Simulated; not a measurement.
# Si3B2: a trial structure relaxed, part 2 of 2

Aim: relax Si3B2 from this start, Ga3Ni2 type (P-3m1, No. 164), and see where it ends.

DFT PBE, scalar-relativistic, plane waves, PAW.

### 4 Full relaxation

The input, input.yaml:

```yaml
crystal:
  lattice:
    - [3.4747017699, 0.0, 0.0]
    - [-1.737350885, 3.0091800033, 0.0]
    - [0.0, 0.0, 5.5957508014]
  atoms:
    - { symbol: Si, position: [0.0, 0.0, 0.0] }
    - { symbol: Si, position: [0.3333333333, 0.6666666667, 0.655293903] }
    - { symbol: Si, position: [0.6666666667, 0.3333333333, 0.344706097] }
    - { symbol: B, position: [0.3333333333, 0.6666666667, 0.2573956465] }
    - { symbol: B, position: [0.6666666667, 0.3333333333, 0.7426043535] }
basis:
  ecutwfc: 420
kpoints:
  mp_grid: { grid: [12, 12, 8] }
hamiltonian:
  xc: pbe
scf:
  occupations: { method: gaussian, width: 0.1 }
output:
  forces: true
  stress: true
  eigenvalues: true
relax:
  adjacent_minimum: "off"
  f_tol: 0.01
  max_steps: 80
  cell: { stress_tol: 0.05 }
```

The run is started by

```console
$ dft run input.yaml --threads 1 --pin off --max-ram 2560MiB --backend cpu --events-out ev --progress --plain --runs-dir out
```

The log of the run:

```text
Warning: RAYON_NUM_THREADS=1 ignored (pool sized by the plan → 1); use --threads N
Engine: dft, aarch64-unknown-linux-gnu
Pseudopotentials: kind: paw
Pseudopotential: Si, paw, valence charge 4, recommended cutoff 420 eV (normal), Si.paw
Pseudopotential: B, paw, valence charge 3, recommended cutoff 420 eV (normal), B.paw
Functional definition: PBE
  parameter kappa = 0.804
  parameter beta = 0.06672455060314922
  exchange = pbe_x(kappa = kappa, mu = beta*pi^2/3)
  correlation = pbe_c(beta = beta)
Crystal: 5 atoms, lattice volume = 58.509 Å³
Basis set: ecut = 420 eV, 1105 PW (Γ), exchange–correlation on 48×48×80 points (8 copies of the dense FFT grid, shifted against one another)
Bands: 14, of which v1, the nominal top of the filled ones, is band 9 counted from 1 (8 counted from 0)
Symmetry: 12 space group operations
Space group: P-3m1 (ITA 164), of the structure as read, at distance tolerance 3.9e-5 Å
k-points: 131 of 1152
Non-local potential: Si, projectors of the file, l = 0: 2, l = 1: 2, l = 2: 2
Non-local potential: B, projectors of the file, l = 0: 2, l = 1: 2, l = 2: 1
PAW form: soft (Blöchl's): semilocal exchange-correlation on the pseudo side does not see the compensation charge
PAW one-centre angular grid: Si, 110 points (default); XC on 64 Gauss nodes
PAW one-centre angular grid: B, 110 points (default); XC on 64 Gauss nodes
Initial density: superposition of atomic densities (neutral atoms: chi_scale 0, normalization atom), corrected by the library's trained network
Initial wavefunctions: pseudopotential atomic-orbital guess
Functional: x = pbe(κ = 0.804, μ = 0.2195149727645171), c = pbe(β = 0.06672455060314922)
SCF iter   1: F=—  HF=-2216.682794 eV  |F-HF|=—  |Δ(HF+E_count)|=         —  Δρ=3.91e-3  dr2=2.01e-2  ethr=1.77e-3  ⟨swp⟩=6.2  Hψ=11994  notcnv=0
preconditioner: auto → none  [metal: Δε(μ)=0.016 eV  Ē_g=9.083 eV  σ=0.100 eV  W_gap=0.09  n_scr=8 (ndim 8)  ℏωp=20.6 eV  f_vac=0.000  D(μ)=1.51/eV (n_scr^D=8)  sad-step TF]
SCF iter   2: F=—  HF=-2216.681071 eV  |F-HF|=—  |Δ(HF+E_count)|=   1.72e-3  Δρ=2.26e-3  dr2=7.61e-3  ethr=1.12e-4  ⟨swp⟩=1.0  Hψ=2882  notcnv=0
SCF iter   3: F=—  HF=-2216.679703 eV  |F-HF|=—  |Δ(HF+E_count)|=   1.37e-3  Δρ=1.74e-4  dr2=1.55e-5  ethr=4.23e-5  ⟨swp⟩=2.3  Hψ=2424  notcnv=0
SCF iter   4: F=—  HF=-2216.679711 eV  |F-HF|=—  |Δ(HF+E_count)|=   8.57e-6  Δρ=4.29e-5  dr2=2.03e-6  ethr=8.60e-8  ⟨swp⟩=2.0  Hψ=2939  notcnv=0
SCF iter   5: F=—  HF=-2216.679711 eV  |F-HF|=—  |Δ(HF+E_count)|=   4.56e-8  Δρ=1.59e-5  dr2=6.26e-7  ethr=1.13e-8  ⟨swp⟩=2.3  Hψ=2685  notcnv=0
SCF iter   6: F=-2216.679711 eV  HF=-2216.679711 eV  |F-HF|=3.02e-8  |Δ(HF+E_count)|=   8.71e-8  Δρ=5.28e-6  dr2=4.32e-8  ethr=5.56e-10  ⟨swp⟩=5.9  Hψ=8946  notcnv=0
SCF 1 converged in 6 iterations: F = -2216.679711 eV  dr2 = 4.32e-8
relax step   1: F+E_penalty+E_count = -2216.67971107 eV  Δ(F+E_penalty+E_count) = +0.000e0 eV  max|allowed force component| = 1.070e-1 eV/Å  Δτ_max = 0.0000 Å  P = +0.095 GPa  Ω = 58.509 Å³  (6 SCF iters, dr2 threshold 1.00e-7 eV, accepted)
Crystal: 5 atoms, lattice volume = 58.602 Å³
Initial density: handed on by an earlier stage of this run
Initial wavefunctions: those handed on with the density
iter 1 solved again at ethr=1.71e-6 eV; its pass at ethr=3.10e-3 eV (dr2=3.08e-4 eV) is discarded
SCF iter   1: F=—  HF=-2216.685834 eV  |F-HF|=—  |Δ(HF+E_count)|=         —  Δρ=9.08e-4  dr2=3.72e-4  ethr=1.71e-6  ⟨swp⟩=2.1  Hψ=12659  notcnv=0
preconditioner: auto → Kerker (q_TF=auto, 2.241 Å⁻¹)  [metal: Δε(μ)=0.020 eV  Ē_g=9.071 eV  σ=0.100 eV  W_gap=0.11  n_scr=10 (ndim 8)  ℏωp=20.6 eV  f_vac=0.000  D(μ)=1.61/eV (n_scr^D=10)]
SCF iter   2: F=—  HF=-2216.685775 eV  |F-HF|=—  |Δ(HF+E_count)|=   5.88e-5  Δρ=5.28e-4  dr2=1.25e-4  ethr=1.71e-6  ⟨swp⟩=1.0  Hψ=1834  notcnv=0
SCF iter   3: F=—  HF=-2216.685741 eV  |F-HF|=—  |Δ(HF+E_count)|=   3.39e-5  Δρ=2.89e-5  dr2=6.68e-7  ethr=6.97e-7  ⟨swp⟩=2.0  Hψ=3004  notcnv=0
SCF iter   4: F=-2216.685741 eV  HF=-2216.685741 eV  |F-HF|=1.07e-8  |Δ(HF+E_count)|=   6.64e-8  Δρ=7.79e-6  dr2=5.80e-8  ethr=2.78e-9  ⟨swp⟩=5.1  Hψ=8888  notcnv=0
SCF 2 converged in 4 iterations: F = -2216.685741 eV  dr2 = 5.80e-8
relax step   2: F+E_penalty+E_count = -2216.68574089 eV  Δ(F+E_penalty+E_count) = -6.030e-3 eV  max|allowed force component| = 6.422e-2 eV/Å  Δτ_max = 0.0048 Å  P = +0.129 GPa  Ω = 58.602 Å³  energy of the carried Pulay correction = -5.712e-5 eV  (4 SCF iters, dr2 threshold 5.00e-7 eV, accepted)
Crystal: 5 atoms, lattice volume = 59.380 Å³
Basis set: ecut = 420 eV, 1159 PW (Γ), exchange–correlation on 48×48×80 points (8 copies of the dense FFT grid, shifted against one another)
iter 1 solved again at ethr=1.27e-4 eV; its pass at ethr=3.10e-3 eV (dr2=2.28e-2 eV) is discarded
SCF iter   1: F=—  HF=-2216.735492 eV  |F-HF|=—  |Δ(HF+E_count)|=         —  Δρ=5.88e-3  dr2=2.39e-2  ethr=1.27e-4  ⟨swp⟩=1.0  Hψ=13779  notcnv=0
preconditioner: auto → Kerker (q_TF=auto, 2.236 Å⁻¹)  [metal: Δε(μ)=0.025 eV  Ē_g=8.995 eV  σ=0.100 eV  W_gap=0.14  n_scr=10 (ndim 8)  ℏωp=20.4 eV  f_vac=0.000  D(μ)=1.30/eV (n_scr^D=2)]
SCF iter   2: F=—  HF=-2216.731853 eV  |F-HF|=—  |Δ(HF+E_count)|=   3.64e-3  Δρ=3.41e-3  dr2=7.53e-3  ethr=1.27e-4  ⟨swp⟩=1.0  Hψ=1834  notcnv=0
SCF iter   3: F=—  HF=-2216.730225 eV  |F-HF|=—  |Δ(HF+E_count)|=   1.63e-3  Δρ=2.39e-4  dr2=3.10e-5  ethr=4.18e-5  ⟨swp⟩=2.3  Hψ=2803  notcnv=0
SCF iter   4: F=—  HF=-2216.730253 eV  |F-HF|=—  |Δ(HF+E_count)|=   2.78e-5  Δρ=4.54e-5  dr2=1.79e-6  ethr=1.72e-7  ⟨swp⟩=2.4  Hψ=2995  notcnv=0
SCF iter   5: F=-2216.730253 eV  HF=-2216.730253 eV  |F-HF|=4.78e-9  |Δ(HF+E_count)|=   8.64e-9  Δρ=1.18e-5  dr2=1.25e-7  ethr=2.78e-9  ⟨swp⟩=6.1  Hψ=9520  notcnv=0
SCF 3 converged in 5 iterations: F = -2216.730253 eV  dr2 = 1.25e-7
relax step   3: F+E_penalty+E_count = -2216.73025320 eV  Δ(F+E_penalty+E_count) = -4.451e-2 eV  max|allowed force component| = 2.450e-1 eV/Å  Δτ_max = 0.0241 Å  P = +0.380 GPa  Ω = 59.380 Å³  energy of the carried Pulay correction = -5.301e-4 eV  (5 SCF iters, dr2 threshold 5.00e-7 eV, accepted)
[... from here on, the SCF cycles and remarks between the steps are left out ...]
relax step   4: F+E_penalty+E_count = -2216.73875534 eV  Δ(F+E_penalty+E_count) = -8.502e-3 eV  max|allowed force component| = 3.576e-1 eV/Å  Δτ_max = 0.0093 Å  P = +0.581 GPa  Ω = 60.127 Å³  energy of the carried Pulay correction = -9.785e-4 eV  (5 SCF iters, dr2 threshold 5.00e-7 eV, accepted)
relax step   5: F+E_penalty+E_count = -2216.74149548 eV  Δ(F+E_penalty+E_count) = -2.740e-3 eV  max|allowed force component| = 3.096e-1 eV/Å  Δτ_max = 0.0869 Å  P = +0.429 GPa  Ω = 60.672 Å³  energy of the carried Pulay correction = -1.302e-3 eV  (5 SCF iters, dr2 threshold 5.00e-7 eV, accepted)
relax step   6: F+E_penalty+E_count = -2216.75886341 eV  Δ(F+E_penalty+E_count) = -1.737e-2 eV  max|allowed force component| = 6.103e-2 eV/Å  Δτ_max = 0.0425 Å  P = -0.262 GPa  Ω = 60.592 Å³  energy of the carried Pulay correction = -1.255e-3 eV  (5 SCF iters, dr2 threshold 5.00e-7 eV, accepted)
relax step   7: F+E_penalty+E_count = -2216.75982262 eV  Δ(F+E_penalty+E_count) = -9.592e-4 eV  max|allowed force component| = 2.163e-2 eV/Å  Δτ_max = 0.0091 Å  P = +0.112 GPa  Ω = 60.541 Å³  energy of the carried Pulay correction = -1.225e-3 eV  (5 SCF iters, dr2 threshold 3.77e-7 eV, accepted)
relax step   8: F+E_penalty+E_count = -2216.76000281 eV  Δ(F+E_penalty+E_count) = -1.802e-4 eV  max|allowed force component| = 2.636e-3 eV/Å  Δτ_max = 0.0079 Å  P = -0.003 GPa  Ω = 60.713 Å³  energy of the carried Pulay correction = -1.327e-3 eV  (5 SCF iters, dr2 threshold 6.62e-8 eV, accepted)
relax step   9: F+E_penalty+E_count = -2216.76475731 eV  Δ(F+E_penalty+E_count) = -4.754e-3 eV  max|allowed force component| = 1.252e-3 eV/Å  Δτ_max = 0.0000 Å  P = +0.080 GPa  Ω = 60.713 Å³  stress off target by 2.53e-1 GPa  SCF on the basis re-selected at this cell (its energy is not comparable with the rows above)  (5 SCF iters)
relax step  10: F+E_penalty+E_count = -2216.76477612 eV  Δ(F+E_penalty+E_count) = -1.881e-5 eV  max|allowed force component| = 3.554e-3 eV/Å  Δτ_max = 0.0015 Å  P = +0.007 GPa  Ω = 60.845 Å³  energy of the carried Pulay correction = -8.265e-5 eV  (4 SCF iters, dr2 threshold 1.60e-7 eV, accepted)
relax step  11: F+E_penalty+E_count = -2216.76479419 eV  Δ(F+E_penalty+E_count) = -1.807e-5 eV  max|allowed force component| = 2.354e-4 eV/Å  Δτ_max = 0.0010 Å  P = -0.001 GPa  Ω = 60.845 Å³  energy of the carried Pulay correction = -8.300e-5 eV  (3 SCF iters, dr2 threshold 1.58e-8 eV, accepted)
iter 1 solved again at ethr=1.49e-7 eV; its pass at ethr=3.10e-3 eV (dr2=2.67e-5 eV) is discarded
SCF iter   1: F=—  HF=-2216.764875 eV  |F-HF|=—  |Δ(HF+E_count)|=         —  Δρ=7.37e-6  dr2=1.35e-8  ethr=1.49e-7  ⟨swp⟩=3.0  Hψ=17109  notcnv=0
eigensolver tolerance schedule: the retry pair's looser diagonalisation over-reported the residual by 1981.16 of it (diagonalisation noise at 0.10 of the residual, at the tolerance the schedule requests for it); recorded, not acted on — ethr = c·dr2/N_el stays at c = 1.0e-1
SCF iter   2: F=—  HF=-2216.764878 eV  |F-HF|=—  |Δ(HF+E_count)|=   2.54e-6  Δρ=4.00e-6  dr2=4.70e-9  ethr=7.50e-11  ⟨swp⟩=2.1  Hψ=3059  notcnv=0
SCF iter   3: F=—  HF=-2216.764878 eV  |F-HF|=—  |Δ(HF+E_count)|=   5.01e-9  Δρ=9.08e-7  dr2=3.64e-10  ethr=2.61e-11  ⟨swp⟩=2.0  Hψ=2976  notcnv=0
SCF iter   4: F=-2216.764878 eV  HF=-2216.764878 eV  |F-HF|=3.64e-12  |Δ(HF+E_count)|=  8.82e-11  Δρ=2.71e-7  dr2=3.89e-11  ethr=1.00e-12  ⟨swp⟩=2.9  Hψ=7234  notcnv=0
SCF 12 converged in 4 iterations: F = -2216.764878 eV  dr2 = 3.89e-11
relax step  12: F+E_penalty+E_count = -2216.76487779 eV  Δ(F+E_penalty+E_count) = -8.360e-5 eV  max|allowed force component| = 2.728e-4 eV/Å  Δτ_max = 0.0000 Å  P = -0.001 GPa  Ω = 60.845 Å³  stress off target by 1.51e-3 GPa  SCF on the basis re-selected at this cell (its energy is not comparable with the rows above)  (4 SCF iters)
basis re-selected at this cell: Δ(F+E_penalty+E_count) = -8.360e-5 eV, ΔP = +0.000 GPa vs the last step (what re-selecting the basis moved, of the pressure what is left beyond the Pulay correction that the steps carried, after the strain that the cell walked since its last selection, with what the two solves' SCF thresholds leave and, on support functions, any second-order correction that the steps lacked; it is no measure of the basis error at this ecutwfc). This SCF's stress stands 1.51e-3 GPa from its target on what of the cell is left free (relax.cell.stress_tol is 5.00e-2 GPa) and its largest allowed force component is 2.73e-4 eV/Å (relax.f_tol is 1.00e-2 eV/Å): within both
SCF converged after 4 iterations
Free energy (F): -2216.764878 eV
Harris-Foulkes:  -2216.764878 eV  (|F-HF|=3.64e-12)
Internal energy: -2216.760750 eV  (E = F + TS)
E sigma→0 (E₀):  -2216.762814 eV
Entropy (-TS):   -0.004128 eV (-0.826 meV/atom)
Fermi energy:    9.952128 eV
--- Per-component energies (eV) ---
  E_band       = 69.713976
  E_kinetic    = 218.922869
  E_local      = -60.666611  (includes V_loc(G=0)·N_el)
  E_nonlocal   = 100.096535
  E_hartree    = 20.745505
  E_xc         = -231.514631
  E_vxc        = -218.746560  (∫ρ·V_xc dr)
  E_paw        = -1694.023434  (= ΣΔE_a)
  E_vpaw       = -11.383279  (= ΣTr[D̂ρ^β])
  E_aug_tail   = 0.000013  (compensation charges beyond the density's cutoff)
  E_ewald      = -570.320997
  E_smearing   = -0.004128  (= −TS)
  E_closure    = -0.000000  (closes the sum)
  Σ components = -2216.764878   (vs F -2216.764878, Δ=0.00e0)
--- Forces (eV/Å), atoms counted from 1 ---
  atom   1  Si    -0.00000000    -0.00000000     0.00000000
  atom   2  Si    -0.00000000     0.00000000    -0.00020850
  atom   3  Si     0.00000000    -0.00000000     0.00020850
  atom   4  B     -0.00000000     0.00000000    -0.00027276
  atom   5  B      0.00000000    -0.00000000     0.00027276
  max |Σ_I F_I| component: 3.70e-17 eV/Å
--- Stress (GPa, compression-positive) ---
       -0.001509      -0.000000      -0.000000
       -0.000000      -0.001509      -0.000000
       -0.000000      -0.000000       0.000177
  P = ⅓ Tr σ = -0.0009 GPa (-0.009 kbar)
--- Band table (eV; the first three rows and the last of 131) ---
  k-point 0: bands = ["-4.6838", "-1.6165", "-0.2555", "8.0502", "8.0502", "8.5137", "9.3409", "9.3409", "10.0831", "11.8471", "11.8471", "12.6517", "14.2918", "14.2918"]
  k-point 1: bands = ["-4.6321", "-1.9974", "0.2355", "7.5893", "8.0721", "8.0721", "9.3148", "9.3148", "10.9572", "11.8428", "11.8428", "12.7288", "14.0562", "14.0562"]
  k-point 2: bands = ["-4.4810", "-2.6049", "1.1762", "6.1973", "8.1302", "8.1302", "9.2452", "9.2452", "11.8483", "11.8483", "11.9662", "13.1363", "13.6343", "13.6343"]
  k-point 130: bands = ["0.3820", "0.3820", "1.6974", "1.7347", "1.7347", "2.7153", "7.4672", "7.4672", "8.9192", "9.4988", "9.4988", "10.4262", "15.6059", "17.0797"]
--- Relaxed structure (10 steps of the walk, 10 accepted, 2 SCFs on fresh bases) ---
  F+E_penalty+E_count = -2216.76487779 eV   max|allowed force component| = 2.728e-4 eV/Å   (the final SCF, on the basis selected at the relaxed cell)
  cell:  # Å, volume = 60.8448 Å³
    - [3.3776304728142357, 2.806115049832815e-11, -4.668707921943524e-18]
    - [-1.6888152364314195, 2.925113794039542, -4.66870792207789e-18]
    - [-7.518609603185968e-18, -1.3022613835493122e-17, 6.158406651335169]
  atoms:
    - { symbol: Si, position: [-1.2681905986705026e-33, -4.784135983287938e-34, -1.5621460507993592e-20] }
    - { symbol: Si, position: [0.3333333333333333, 0.6666666666666665, 0.6564988426332413] }
    - { symbol: Si, position: [0.6666666666666665, 0.33333333333333326, 0.34350115736675874] }
    - { symbol: B, position: [0.3333333333333333, 0.6666666666666665, 0.2596268465706012] }
    - { symbol: B, position: [0.6666666666666665, 0.33333333333333326, 0.7403731534293988] }
```

It took 67 s on 1 thread of Arm Neoverse V2, shared host; peak memory 0.41 GiB.

Relaxation path:

```
step  energy from step 1 (eV/cell)  largest force component (eV/Å)  pressure (GPa)  volume (Å³)
   1                        0.0000                          0.1070            0.10        58.51
   2                       -0.0060                          0.0642            0.13        58.60
   3                       -0.0505                          0.2450            0.38        59.38
   4                       -0.0590                          0.3576            0.58        60.13
   5                       -0.0618                          0.3096            0.43        60.67
   6                       -0.0792                          0.0610           -0.26        60.59
   7                       -0.0801                          0.0216            0.11        60.54
   8                       -0.0803                          0.0026            0.00        60.71
   9                       -0.0850                          0.0013            0.08        60.71
  10                       -0.0851                          0.0036            0.01        60.84
  11                       -0.0851                          0.0002            0.00        60.84
  12                       -0.0852                          0.0003            0.00        60.84
```

Step 1 is the start. Steps 9, 12 each repeat the geometry before them on a plane-wave basis chosen anew, so the energy can jump there without any move.

|  | before | after | change |
| --- | --- | --- | --- |
| a (Å) | 3.475 | 3.378 | -2.8 % |
| b (Å) | 3.475 | 3.378 | -2.8 % |
| c (Å) | 5.596 | 6.158 | +10.1 % |
| volume (Å³/atom) | 11.70 | 12.17 | +4.0 % |
| shortest distance (Å) | 2.065 | 2.017 | -2.3 % |
| space group (0.01 Å) | P-3m1 | P-3m1 | same |

The run keeps the 12 symmetry operations of the start, so it could not have lowered the symmetry.

### 5 Results

The summary covers parts 1 to 2. Changes of volume or cell count from the first structure of part 1.

Formation energies count from the elements, computed with the same settings in runs not shown here.

| quantity | value |
| --- | --- |
| cell | a = 3.378 Å, b = 3.378 Å, c = 6.158 Å, α = 90.00°, β = 90.00°, γ = 120.00° |
| space group | P-3m1 (No. 164) |
| volume | 12.17 Å³/atom |
| gap on the mesh | none (metal) |
| formation energy from the elements | +0.499 eV/atom |

What this shows: The space group stayed P-3m1, and from the first guess the volume went from 11.07 to 12.17 Å³/atom. The formation energy of +0.50 eV/atom is positive, so the elements lie lower than this structure; another structure of the compound can lie lower.
